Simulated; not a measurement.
# Cl2H5NOSiTi: molecular dynamics, part 2 of 2

The plan is to follow the molecule's vibrations and see whether its bonds hold. The start is relaxed first. Runs: 150 steps of 1 fs under a Langevin thermostat at 1000 K; 150 steps of 0.5 fs at constant energy, with velocities drawn for 1000 K.

RHF/def2-SVP. Earlier steps stand in the parts before.

## Step 9: Frames and traces

One step in 11; energies are changes from step 0:

```tsv
time (fs)	T (K)	potential energy change (meV/atom)	total energy change (meV/atom)
0.0	1000	0.0	0.00
5.5	609	41.4	0.12
11.0	471	56.1	0.18
16.5	645	37.7	0.13
22.0	442	59.1	0.13
27.5	440	59.3	0.10
33.0	524	50.4	0.10
38.5	399	63.8	0.17
44.0	455	57.8	0.15
49.5	553	47.3	0.08
55.0	354	68.5	0.16
60.5	662	35.8	0.10
66.0	690	32.9	0.15
71.5	573	45.2	0.09
75.0	426	60.9	0.17
```

time (fs), T (K) and a bar:
```
      0.0       1000 ##############################
      3.5        729 #################
      6.5        550 #########
     10.0        457 #####
     13.0        577 ##########
     16.5        645 ##############
     19.5        588 ###########
     23.0        382 #
     26.0        355 
     29.5        510 #######
     32.5        535 #########
     36.0        442 ####
     39.0        406 ###
     42.5        441 ####
     45.5        497 #######
     49.0        564 ##########
     52.0        438 ####
     55.5        351 
     58.5        482 ######
     62.0        765 ###################
     65.0        714 #################
     68.5        686 ###############
     71.5        573 ##########
     75.0        426 ###
```

## Step 10: Frames from the trajectory

Positions (Å) and forces (eV/Å):

```xyz
11
time_fs=9.5 T=458 dE=0.6320
Ti    0.024    0.198    0.178    0.398    0.641    0.603
Cl    0.465    0.827    2.304   -0.083   -0.068   -0.298
Cl    1.923   -0.243   -0.854    0.326    0.107   -0.216
N    -0.923    1.521   -0.696   -0.025   -0.708   -0.493
H    -1.758    1.216   -1.185    0.159    0.351    0.184
H    -0.518    2.324   -1.154   -0.132   -0.045    0.227
O    -0.867   -1.268    0.173   -0.760   -1.667    0.475
Si   -1.861   -2.662    0.361    1.248   -0.402   -1.638
H    -1.574   -3.603    1.505   -0.344    1.202    0.159
H    -3.127   -1.921    0.172   -0.376   -0.827    0.431
H    -1.565   -3.732   -0.747   -0.411    1.417    0.567
11
time_fs=19.0 T=609 dE=0.4554
Ti    0.021    0.234    0.167   -0.506   -1.386    0.737
Cl    0.454    0.802    2.323   -0.147   -0.010   -0.593
Cl    1.903   -0.260   -0.845    0.425    0.308   -0.250
N    -0.933    1.540   -0.735   -0.331   -0.654   -0.943
H    -1.792    1.259   -1.219    0.482    0.222    0.572
H    -0.524    2.289   -1.284    0.011   -0.101    0.468
O    -0.779   -1.361    0.162   -0.164    1.050    0.185
Si   -1.844   -2.647    0.362   -0.907    2.089    1.224
H    -1.617   -3.345    1.649    0.428   -0.297   -0.457
H    -3.221   -2.042    0.571    0.483   -0.218   -0.216
H    -1.892   -3.347   -0.876    0.224   -1.002   -0.728
11
time_fs=28.0 T=463 dE=0.6258
Ti    0.013    0.248    0.168   -0.266   -1.968    0.236
Cl    0.439    0.778    2.328   -0.193    0.103   -0.561
Cl    1.893   -0.269   -0.842    0.404    0.456   -0.177
N    -0.932    1.517   -0.794   -0.189   -0.856    0.395
H    -1.900    1.367   -1.091    0.854    0.483    0.045
H    -0.481    2.339   -1.173   -0.463   -0.111   -0.041
O    -0.708   -1.405    0.161   -0.610    2.377   -0.073
Si   -1.842   -2.596    0.368    0.315   -0.268    0.112
H    -1.379   -3.290    1.568    0.328   -0.841   -0.147
H    -3.187   -2.256    0.819   -0.474    0.843   -0.167
H    -2.035   -3.267   -0.947    0.293   -0.217    0.378
11
time_fs=37.5 T=403 dE=0.6961
Ti    0.001    0.232    0.173    1.191   -0.330   -0.073
Cl    0.420    0.756    2.321   -0.177    0.190   -0.191
Cl    1.892   -0.268   -0.843    0.496    0.423   -0.163
N    -0.921    1.460   -0.830   -1.423    1.512   -0.194
H    -1.921    1.596   -1.022    0.768   -0.794    0.224
H    -0.542    2.375   -1.078    0.419   -0.618    0.189
O    -0.674   -1.346    0.159   -2.143   -0.297    0.201
Si   -1.832   -2.549    0.393    1.346   -1.853   -1.011
H    -1.056   -3.611    1.162   -0.912    0.790    0.332
H    -3.138   -2.003    0.894    0.647   -0.176    0.011
H    -2.032   -3.384   -0.896   -0.211    1.153    0.676
11
time_fs=47.0 T=543 dE=0.5329
Ti    0.009    0.209    0.177    1.089    1.271   -0.591
Cl    0.396    0.738    2.309   -0.074    0.267    0.140
Cl    1.904   -0.256   -0.848    0.567    0.264   -0.201
N    -0.935    1.438   -0.849    0.063   -0.504    1.048
H    -1.951    1.487   -0.956    1.062    0.498   -0.218
H    -0.376    2.281   -0.966   -0.989   -0.007   -0.344
O    -0.738   -1.292    0.165   -0.503   -1.137   -0.092
Si   -1.788   -2.534    0.402   -0.627    0.048    0.728
H    -1.188   -3.673    1.143   -0.108    0.364    0.102
H    -2.873   -1.768    1.074   -0.182   -0.737    0.211
H    -2.237   -3.017   -0.873   -0.297   -0.329   -0.783
11
time_fs=56.0 T=355 dE=0.7524
Ti    0.033    0.204    0.172    0.329    0.009   -0.242
Cl    0.372    0.727    2.300    0.037    0.280    0.222
Cl    1.927   -0.239   -0.858    0.517    0.140   -0.175
N    -0.925    1.399   -0.814   -1.208    2.086   -0.667
H    -1.906    1.546   -1.077    0.602   -1.057    0.439
H    -0.552    2.314   -1.076    0.561   -0.667    0.318
O    -0.822   -1.281    0.166    1.749    1.278   -0.354
Si   -1.772   -2.529    0.411   -3.498   -0.222    0.628
H    -1.309   -3.587    1.256    1.033   -1.131   -0.334
H    -2.776   -2.005    1.367   -0.486    0.061   -0.126
H    -2.468   -2.710   -0.897    0.365   -0.777    0.291
11
time_fs=65.5 T=700 dE=0.3509
Ti    0.066    0.204    0.161    0.290    0.615   -0.093
Cl    0.348    0.722    2.295    0.116    0.292    0.362
Cl    1.964   -0.218   -0.872    0.511    0.098   -0.222
N    -0.933    1.415   -0.779    0.406   -0.268    0.175
H    -1.862    1.151   -1.105    0.669    0.844   -0.148
H    -0.463    2.241   -1.149   -1.011   -0.379   -0.083
O    -0.849   -1.232    0.153   -1.261   -1.167    0.275
Si   -1.835   -2.542    0.453    0.190   -2.089   -0.736
H    -0.956   -3.778    0.862   -0.798    1.338   -0.342
H    -2.862   -2.326    1.513    0.366    0.293   -0.234
H    -2.551   -2.914   -0.869    0.523    0.423    1.047
11
time_fs=75.0 T=426 dE=0.6702
Ti    0.102    0.208    0.150   -0.998   -1.236    0.382
Cl    0.326    0.724    2.299    0.211    0.240    0.198
Cl    2.013   -0.194   -0.891    0.275    0.069   -0.113
N    -0.925    1.420   -0.736   -0.494    0.949   -2.003
H    -1.726    1.053   -1.240    0.010   -0.266    0.652
H    -0.693    2.234   -1.314    0.410   -0.352    1.009
O    -0.921   -1.217    0.152   -0.792    0.241    0.307
Si   -1.895   -2.592    0.487    2.008    1.218   -0.521
H    -0.799   -3.543    0.389    0.061   -0.907    1.104
H    -2.823   -2.411    1.629    0.494   -0.078    0.047
H    -2.620   -2.988   -0.666   -1.185    0.122   -1.062
```

Reading of run 2. The temperature starts at 1000 K and averages 530 K in the second half, where it ranges from 351 to 778 K; a mean near half the start is what vibrations about a minimum give, since they share energy equally between motion and strain. The total energy strays from its start by at most 0.22 meV/atom, 0.4 % of the mean kinetic energy, so a step of 0.5 fs is short enough over this time. No bond forms or breaks.

## Step 11: Results

The summary covers parts 1 to 2.

| quantity | value |
| --- | --- |
| relaxation of the start | 11 moves, 1.935 eV lower |
| run 1: length | 150 steps of 1 fs |
| run 1: temperature, first and last step | 909 and 818 K |
| run 1: temperature, second half | mean 563 K, from 356 to 818 K |
| run 1: potential energy, second half | +67 meV/atom from this run's first step |
| run 1: bonds formed or broken | 0 |
| run 2: length | 150 steps of 0.5 fs |
| run 2: temperature, first and last step | 1000 and 426 K |
| run 2: temperature, second half | mean 530 K, from 351 to 778 K |
| run 2: potential energy, second half | +50 meV/atom from this run's first step |
| run 2: largest change of the total energy | 0.22 meV/atom |
| run 2: bonds formed or broken | 0 |

What this shows: Mean temperatures of the second halves: 563 K, 530 K. No bond formed or broke in any run. 75 fs on 11 atoms is far too short and small for converged averages. The nuclei move classically, without zero-point motion, which matters most for hydrogen.

Run times: 3 timed runs behind this (inputs of 11 atoms) needed 57 s to 9.3 min of wall time each, on 2 threads of Arm Neoverse V1. Launch command: `dft run input.yaml --threads 2 --pin off --max-ram 3072MiB --backend cpu --events-out ev --progress --plain --runs-dir out`. The hosts were shared, and the program was a development build.
